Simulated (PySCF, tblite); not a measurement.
**C₄H₉BF₃N: geometry, infrared bands and NMR shifts**

Aim: predict the infrared bands and NMR shifts of C₄H₉BF₃N (`CBN(C)CC(F)(F)F`).

Programs: tblite 0.8.0 and PySCF 2.14.0, with density-fitted response routines of our own. Each step states its level of theory. These are calculated values for one molecule in the gas phase, unless marked as measured. Atoms are numbered from 0 throughout.

### 1 The starting structure

18 atoms, charge 0, multiplicity 1; geometry from: force field or distance geometry start.

Bonds of the start (Å): C0–B1 1.60, B1–N2 1.50, N2–C3 1.44, N2–C4 1.46, C4–C5 1.53, C5–F6 1.38, C5–F7 1.39, C5–F8 1.36, C0–H9 1.12, C0–H10 1.09, C0–H11 1.08, B1–H12 1.20, C3–H13 1.13, C3–H14 1.12, C3–H15 1.08, C4–H16 1.13, C4–H17 1.09.

### 2 Geometry optimisation with GFN2-xTB

Job settings and geometry (Å):

```
{"job": {"kind": "relax", "xc": "GFN2-xTB", "basis": "xTB"}, "charge": 0, "multiplicity": 1}
C      2.426500     1.004900    -0.401200
B      1.433200    -0.089500     0.222000
N      0.058900    -0.323600    -0.327200
C     -0.237800    -1.728500    -0.220600
C     -0.853200     0.481600     0.475900
C     -2.266200     0.481300    -0.106300
F     -3.056700     1.252400     0.713200
F     -2.176700     1.207000    -1.287600
F     -2.717900    -0.777200    -0.358500
H      2.647000     1.719300     0.432100
H      3.323600     0.514500    -0.776700
H      1.858800     1.488400    -1.189000
H      1.618900    -0.451400     1.350000
H      0.763500    -2.252900    -0.217200
H     -0.663400    -2.000300     0.784400
H     -0.855700    -2.163800    -0.987200
H     -0.467900     1.545200     0.387800
H     -0.843600     0.099000     1.494400
```

Launch:

```
$ OMP_NUM_THREADS=1 python probes_run.py task.json out
```

One launch serves the whole session: the jobs run in the order shown.

Output:

```text
step      E/eV     max force
  0    -856.68977    2.462
  1    -856.99666    1.452
  2    -857.18798    0.881
  3    -857.25144    0.657
  4    -857.29236    0.471
  5    -857.31913    0.433
  6    -857.35887    0.414
  7    -857.38779    0.450
  8    -857.41772    0.476
  9    -857.44939    0.528
 10    -857.48697    0.548
 11    -857.52651    0.533
 12    -857.56349    0.543
 13    -857.59811    0.458
 14    -857.63414    0.508
 15    -857.66857    0.544
 16    -857.69766    0.464
 17    -857.72472    0.411
 18    -857.75380    0.533
 19    -857.78387    0.800
 20    -857.82561    0.908
 21    -857.87556    0.592
 22    -857.94349    0.531
 23    -857.99171    0.637
 24    -858.04532    0.645
 25    -858.07931    0.512
 26    -858.11286    0.428
 27    -858.13920    0.630
 28    -858.16959    0.975
 29    -858.21177    0.664
 30    -858.27979    0.606
 31    -858.31526    0.495
 32    -858.35401    0.447
 33    -858.37839    0.373
 34    -858.40363    0.480
 35    -858.42707    0.544
 36    -858.44885    0.400
 37    -858.46940    0.273
 38    -858.48074    0.420
 39    -858.49480    0.343
 40    -858.50715    0.204
 41    -858.51473    0.215
 42    -858.52096    0.219
 43    -858.52755    0.208
 44    -858.53406    0.173
 45    -858.53887    0.180
 46    -858.54216    0.127
 47    -858.54469    0.112
 48    -858.54700    0.130
 49    -858.54907    0.113
 50    -858.55069    0.090
 51    -858.55186    0.083
 52    -858.55291    0.080
 53    -858.55386    0.084
 54    -858.55458    0.059
 55    -858.55517    0.055
 56    -858.55585    0.065
 57    -858.55680    0.088
 58    -858.55793    0.093
 59    -858.55900    0.101
 60    -858.55996    0.098
 61    -858.56100    0.082
 62    -858.56209    0.086
 63    -858.56308    0.098
 64    -858.56398    0.088
 65    -858.56499    0.075
 66    -858.56627    0.092
 67    -858.56769    0.090
 68    -858.56886    0.086
 69    -858.56978    0.073
 70    -858.57056    0.088
 71    -858.57134    0.068
 72    -858.57196    0.049
 73    -858.57231    0.052
 74    -858.57261    0.049
 75    -858.57306    0.053
 76    -858.57363    0.057
 77    -858.57433    0.062
 78    -858.57508    0.072
 79    -858.57585    0.069
 80    -858.57659    0.056
 81    -858.57723    0.055
 82    -858.57773    0.056
 83    -858.57813    0.047
 84    -858.57853    0.046
 85    -858.57891    0.041
 86    -858.57921    0.039
 87    -858.57946    0.041
 88    -858.57971    0.038
 89    -858.58002    0.038
 90    -858.58047    0.041
 91    -858.58105    0.045
 92    -858.58158    0.036
 93    -858.58192    0.031
 94    -858.58212    0.026
 95    -858.58227    0.022
 96    -858.58243    0.025
 97    -858.58254    0.020
 98    -858.58261    0.020
 99    -858.58266    0.019
100    -858.58272    0.022
101    -858.58283    0.025
102    -858.58296    0.031
103    -858.58309    0.032
104    -858.58323    0.034
105    -858.58344    0.033
106    -858.58377    0.044
107    -858.58421    0.045
108    -858.58462    0.044
109    -858.58492    0.051
110    -858.58518    0.050
111    -858.58550    0.053
112    -858.58628    0.049
113    -858.58672    0.056
114    -858.58705    0.043
115    -858.58738    0.045
116    -858.58776    0.042
117    -858.58805    0.029
118    -858.58819    0.032
119    -858.58815    0.052
120    -858.58834    0.021
121    -858.58839    0.022
122    -858.58848    0.017
123    -858.58852    0.013
124    -858.58857    0.011
125    -858.58860    0.012
126    -858.58863    0.014
127    -858.58866    0.017
128    -858.58872    0.022
129    -858.58881    0.024
130    -858.58893    0.028
131    -858.58909    0.033
132    -858.58930    0.038
133    -858.58956    0.035
134    -858.58990    0.039
135    -858.59024    0.038
136    -858.59046    0.044
137    -858.59048    0.071
138    -858.59077    0.026
139    -858.59088    0.019
140    -858.59101    0.020
141    -858.59106    0.015
142    -858.59110    0.009
```

Along the way: (not every step is listed)

```csv
step,energy from step 0 (eV),largest force (eV/Å)
0,0.0000,2.4621
1,-0.3069,1.4522
2,-0.4982,0.8809
3,-0.5617,0.6575
4,-0.6026,0.4706
5,-0.6294,0.4327
6,-0.6691,0.4139
7,-0.6980,0.4505
8,-0.7280,0.4758
20,-1.1358,0.9075
32,-1.6642,0.4469
44,-1.8443,0.1730
56,-1.8661,0.0651
68,-1.8791,0.0861
80,-1.8868,0.0557
92,-1.8918,0.0362
104,-1.8935,0.0337
116,-1.8980,0.0420
128,-1.8990,0.0220
137,-1.9007,0.0706
138,-1.9010,0.0262
139,-1.9011,0.0194
140,-1.9012,0.0199
141,-1.9013,0.0145
142,-1.9013,0.0086
```

Distances of close pairs at the start and the end, largest changes first:

```csv
bond,before (Å),after (Å),change (Å)
B1–N2,1.498,1.392,-0.106
C5–F7,1.389,1.337,-0.052
C3–H13,1.130,1.086,-0.045
C4–H16,1.135,1.092,-0.043
C3–H14,1.125,1.094,-0.030
C5–F6,1.375,1.345,-0.030
C0–H9,1.120,1.090,-0.029
B1–H12,1.199,1.171,-0.028
```

The next job starts from the end point, and lists it.

### 3 Vibrational analysis with GFN2-xTB

Job settings and geometry (Å):

```
{"job": {"kind": "ir", "xc": "GFN2-xTB", "basis": "xTB"}, "charge": 0, "multiplicity": 1}
C      1.939553     1.239596    -0.345403
B      1.467541    -0.270051    -0.244145
N      0.211864    -0.607753     0.253631
C     -0.266883    -1.972304     0.365420
C     -0.760974     0.367472     0.676939
C     -1.785408     0.705097    -0.410510
F     -2.528901     1.767400    -0.053768
F     -1.218664     1.008653    -1.582616
F     -2.652578    -0.291011    -0.651241
H      1.916104     1.745471     0.620067
H      2.955321     1.325974    -0.720590
H      1.303162     1.812097    -1.017966
H      2.166328    -1.151386    -0.571356
H      0.527992    -2.655362     0.081927
H     -0.564344    -2.186830     1.396401
H     -1.126181    -2.149192    -0.285228
H     -0.263173     1.305625     0.930947
H     -1.329519     0.012818     1.545835
```

Output:

```text
mode    cm-1     km/mol
  1      29.6      0.14
  2      74.9      1.97
  3     115.2      1.46
  4     134.9      0.87
  5     157.7      1.69
  6     206.5      0.52
  7     226.0      0.50
  8     288.0      1.35
  9     326.3      0.72
 10     394.4      6.22
 11     439.0      4.79
 12     458.0      2.18
 13     473.1      6.84
 14     496.6     16.01
 15     606.3     50.53
 16     650.9      2.63
 17     800.9     10.22
 18     812.9      6.41
 19     895.9    104.17
 20     912.0     13.91
 21     952.9     25.82
 22     986.7     19.48
 23    1047.1     90.32
 24    1057.9    175.28
 25    1068.1    144.99
 26    1115.7      6.45
 27    1152.0    213.55
 28    1173.5    161.61
 29    1206.1     11.40
 30    1231.7     42.58
 31    1301.7      7.99
 32    1395.4     19.10
 33    1415.2     24.43
 34    1419.5     18.74
 35    1450.9    138.69
 36    1483.3     12.49
 37    1493.2     40.16
 38    1507.3      0.44
 39    1516.0      1.80
 40    2627.3    153.58
 41    2924.7     20.79
 42    2946.8     43.80
 43    2981.4     29.67
 44    2992.1     20.68
 45    2997.3     29.44
 46    3022.4     25.51
 47    3055.3     34.14
 48    3062.2     17.64
```

Which atoms move in the most intense modes:

```csv
cm⁻¹,km/mol,atoms
896,104.2,"B1 23 %, H11 20 %, H9 19 %, H12 18 %"
1047,90.3,"H13 27 %, H12 14 %, C5 13 %"
1058,175.3,"C5 49 %, H12 14 %, F6 13 %"
1068,145.0,"C5 36 %, H17 15 %, H12 12 %"
1152,213.6,"C5 22 %, B1 11 %, C3 10 %, N2 10 %"
1174,161.6,C5 69 %
1451,138.7,"N2 32 %, B1 23 %, H14 16 %, H15 10 %"
2627,153.6,H12 92 %
```

### 4 NMR shieldings: PBE0/pcSseg-1

The job, as its differences from that of step 3:

```diff
@@ -1,2 +1,2 @@
-{"job": {"kind": "ir", "xc": "GFN2-xTB", "basis": "xTB"}, "charge": 0, "multiplicity": 1}
+{"job": {"kind": "nmr", "xc": "PBE0", "basis": "pcSseg-1"}, "charge": 0, "multiplicity": 1}
 C      1.939553     1.239596    -0.345403
```

Method: GIAO PBE0/pcSseg-1 NMR shielding, non-relativistic, gas phase.

Output:

```text
coarse grid: 15336 points
cycle   1  E = -536.1816366388  dE =  1.167e+00  |g| = 9.224e-01  |ddm| = 3.542e+00
cycle   2  E = -536.0533044848  dE =  1.283e-01  |g| = 1.328e+00  |ddm| = 1.194e+00
cycle   3  E = -536.3363416818  dE = -2.830e-01  |g| = 7.793e-02  |ddm| = 6.861e-01
cycle   4  E = -536.3373803233  dE = -1.039e-03  |g| = 3.823e-02  |ddm| = 8.884e-02
cycle   5  E = -536.3377045187  dE = -3.242e-04  |g| = 5.718e-03  |ddm| = 3.162e-02
cycle   6  E = -536.3377103416  dE = -5.823e-06  |g| = 2.730e-03  |ddm| = 5.498e-03
final grid: 150192 points
cycle   7  E = -536.4064099810  dE = -5.953e-05  |g| = 1.090e-02  |ddm| = 3.182e-02
cycle   8  E = -536.4063885322  dE =  2.145e-05  |g| = 1.520e-02  |ddm| = 1.859e-02
cycle   9  E = -536.4064364062  dE = -4.787e-05  |g| = 1.579e-03  |ddm| = 1.059e-02
cycle  10  E = -536.4064369332  dE = -5.270e-07  |g| = 2.960e-04  |ddm| = 1.203e-03
cycle  11  E = -536.4064369498  dE = -1.660e-08  |g| = 1.085e-04  |ddm| = 2.360e-04
cycle  12  E = -536.4064369515  dE = -1.776e-09  |g| = 2.986e-05  |ddm| = 7.780e-05
cycle  13  E = -536.4064369517  dE = -1.603e-10  |g| = 6.025e-06  |ddm| = 2.097e-05
converged SCF energy = -536.4064369517

GIAO shielding tensors (ppm)
atom      isotropic    diamagn.    paramagn.     s11        s22        s33       span
  0 C      184.567     253.726     -69.159    173.978    188.111    191.611     17.633
  1 B       56.317     196.528    -140.211     18.169     45.314    105.468     87.299
  2 N      140.569     325.373    -184.805     24.820    183.003    213.882    189.063
  3 C      139.637     245.237    -105.599    107.766    126.827    184.318     76.552
  4 C      129.858     250.222    -120.364    109.768    128.197    151.610     41.842
  5 C       52.124     244.800    -192.676     47.075     53.245     56.051      8.976
  6 F      254.052     470.967    -216.915    163.388    254.972    343.796    180.407
  7 F      262.162     476.680    -214.518    177.645    268.089    340.752    163.107
  8 F      250.695     474.100    -223.405    170.318    243.155    338.612    168.295
  9 H       31.684      31.871      -0.186     26.950     30.899     37.204     10.254
 10 H       31.024      29.798       1.226     26.893     27.974     38.204     11.311
 11 H       31.366      32.608      -1.241     25.827     31.800     36.472     10.645
 12 H       26.446      32.329      -5.883     24.818     26.120     28.399      3.581
 13 H       28.301      29.627      -1.326     24.259     26.914     33.730      9.471
 14 H       28.892      29.079      -0.187     25.296     26.254     35.128      9.832
 15 H       28.133      29.761      -1.628     22.899     28.291     33.209     10.310
 16 H       27.638      32.723      -5.085     23.709     28.746     30.459      6.751
 17 H       28.518      30.597      -2.079     25.088     28.196     32.271      7.184
```

Run time: 39 s. Hardware: 1 thread of Arm Neoverse V2, shared host; peak memory 0.87 GiB.

The references, computed at this level on geometries of the same kind, shield at (ppm): ¹H TMS 31.72, ¹³C TMS 186.9, ¹⁹F CFCl3 170.9, ¹⁵N NH3 267.7, ¹¹B BF3·OEt2 100.1. Their shielding less the atom's gives the shift. The references are single molecules in the gas phase, so shifts against H2O, NH3, PH3, H3PO4 or CFCl3 are not on the usual liquid scales and can be off by tens of ppm. Atoms listed in one row are averaged.

```csv
atoms,environment,σ (ppm),δ (ppm),δ scaled to CDCl3
C5,CF3 carbon,52.1,134.8,129.7
C4,sp3 CH2 bonded to N,129.9,57.1,53.8
C3,methyl carbon bonded to N,139.6,47.3,44.2
C0,methyl carbon bonded to B,184.6,2.4,0.4
H12,"hydrogen on a boron bonded to C, N",26.45,5.27,–
"H16, H17",hydrogen on an sp3 CH2 bonded to N,28.08,3.64,3.54
"H13, H14, H15",hydrogen on a methyl carbon bonded to N,28.44,3.27,3.19
"H9, H10, H11",hydrogen on a methyl carbon bonded to B,31.36,0.36,0.44
B1,"boron bonded to C, N, H",56.3,43.8,–
N2,"nitrogen bonded to 2 C, B",140.6,127.2,–
"F6, F7, F8",fluorine of a CF3 group,255.6,-84.7,–
```

The scaled column applies a straight-line fit of computed shieldings to shifts measured in CDCl3, and one for carbons that bear F (root-mean-square error 0.16 ppm for H, 1.9 ppm for C).

Charges from the same density, by scheme (e):

```csv
atoms,Mulliken,IAO,Hirshfeld,ESP fit
C0,-0.56,-0.58,-0.20,-0.70
B1,0.33,0.12,0.13,0.43
N2,-0.64,-0.21,-0.10,-0.07
C3,-0.06,-0.30,-0.07,-0.48
C4,-0.09,-0.19,-0.04,-0.40
C5,0.78,0.80,0.26,0.61
"F6, F7, F8",-0.27,-0.28,-0.09,-0.20
```

Mayer bond orders: C0–B1 1.02, B1–N2 1.26, N2–C3 0.94, N2–C4 0.98, C4–C5 1.00, C5–F6 0.99, C5–F7 1.00, C5–F8 0.99.

Orbitals, density, ELF and potential are computed afterwards from the orbital file.

Frontier orbitals at PBE0/pcSseg-1, with the share of their density that lies nearest to each atom:

```csv
orbital,energy (eV),lies on
HOMO,-7.77,N2 53 %; B1 12 %; H15 7 %
LUMO,0.28,B1 44 %; H12 17 %; N2 13 %
```

ELF in a plane through or near 7 of the atoms.

Values, 10 rows by 14 columns:
```
0.00 0.00 0.00 0.00 0.00 0.00 0.00 0.00 0.00 0.00 0.00 0.00 0.00 0.00
0.00 0.00 0.00 0.00 0.00 0.00 0.00 0.00 0.09 0.06 0.00 0.00 0.00 0.00
0.00 0.00 0.00 0.00 0.00 0.00 0.00 0.20 0.85 0.82 0.20 0.00 0.00 0.00
0.00 0.00 0.00 0.07 0.80 0.52 0.01 0.09 0.51 0.30 0.11 0.03 0.00 0.00
0.00 0.00 0.40 0.57 0.77 0.71 0.02 0.30 0.84 0.42 0.77 0.12 0.00 0.00
0.00 0.00 0.98 1.00 0.58 0.90 0.62 0.76 0.15 0.02 0.03 0.00 0.00 0.00
0.00 0.00 0.04 0.05 0.27 0.73 0.39 0.59 0.27 0.92 0.47 0.00 0.00 0.00
0.00 0.00 0.00 0.01 0.90 1.00 0.10 0.97 0.97 0.14 0.02 0.00 0.00 0.00
0.00 0.00 0.00 0.00 0.01 0.09 0.00 0.80 0.88 0.02 0.00 0.00 0.00 0.00
0.00 0.00 0.00 0.00 0.00 0.00 0.00 0.00 0.00 0.00 0.00 0.00 0.00 0.00
```
The map spans 11.8 Å across and 10.6 Å up, centred on the molecule. Atoms in the plane (x, y in Å): C0 (-2.3, 0.3), B1 (-1.2, -0.9), C3 (1.1, -1.7), C5 (1.2, 1.5), F6 (1.5, 2.7), H10 (-3.3, -0.1), H13 (0.7, -2.6).

log10 of the density (e/Å³) in the same plane.

Ten even steps from ' ' (-4.0) to '@' (1.5):
```
                                                        
                                  ..                    
                            ..----==--::..              
                          ::==++****++==--..            
                ......  ..--==**##%%##++==::            
          ..::::----::::::--++**%%%%##**==--..          
        ..::--==++++==----==++**####**++++==--..        
      ..----==++******====++**##%%######**++==::        
    ..::==++****####**++==++**##########**++==::        
    ..--++**####@@%%##************++++**++==--..        
    ..--++**##########**########**++======--::          
    ..::==++++******%%@@##%%%%##******++==::..          
      ..::--====++**####****####%%####**==--..          
        ..::::--++**##**++++**##%%##**++==::..          
          ..::--==++++++==++**####**++==--::            
            ..::----==----==++**++++==--::..            
              ..::::::::::--======--::::..              
                    ........::::::::..                  
                                                        
                                                        
```
The map spans 11.8 Å across and 10.6 Å up, centred on the molecule. Atoms in the plane (x, y in Å): C0 (-2.3, 0.3), B1 (-1.2, -0.9), C3 (1.1, -1.7), C5 (1.2, 1.5), F6 (1.5, 2.7), H10 (-3.3, -0.1), H13 (0.7, -2.6).

On the surface of density 0.002 e/bohr³ the electrostatic potential runs from -0.57 V near F7 to 1.21 V near H17.

### 5 Outcome

| quantity | value |
| --- | --- |
| strongest single infrared mode (GFN2-xTB) | 1152 cm⁻¹, 214 km/mol |
| zero-point energy (GFN2-xTB) | 84.5 kcal/mol |
| ¹³C shifts against TMS (PBE0/pcSseg-1) | 134.8, 57.1, 47.3, 2.4 ppm |
| ¹H shifts against TMS (PBE0/pcSseg-1, means over atoms taken as alike) | 5.27, 3.64, 3.27, 0.36 ppm |
| ¹¹B shifts against BF3·OEt2 (PBE0/pcSseg-1) | 43.8 ppm |
| ¹⁵N shifts against NH3 (PBE0/pcSseg-1) | 127.2 ppm |
| ¹⁹F shifts against CFCl3 (PBE0/pcSseg-1, means over atoms taken as alike) | -84.7 ppm |
| surface potential, least and greatest | -0.57 V and 1.21 V |

In words: Relaxing lowered the energy by 1.901 eV in 142 steps; the close pair that moved most is B1–N2, from 1.498 to 1.392 Å. All 48 modes are real, so the xTB geometry is a minimum. The strongest single mode, at 1152 cm⁻¹, has its largest shares on C5, B1, C3 and N2 (the list is cut at 4 atoms). GFN2-xTB is a fitted tight-binding method: band positions and strengths are rough. Its intensities can rank the bands wrongly. At PBE0/pcSseg-1: The largest span, 189 ppm, is at N2, where the paramagnetic term is -185 ppm.
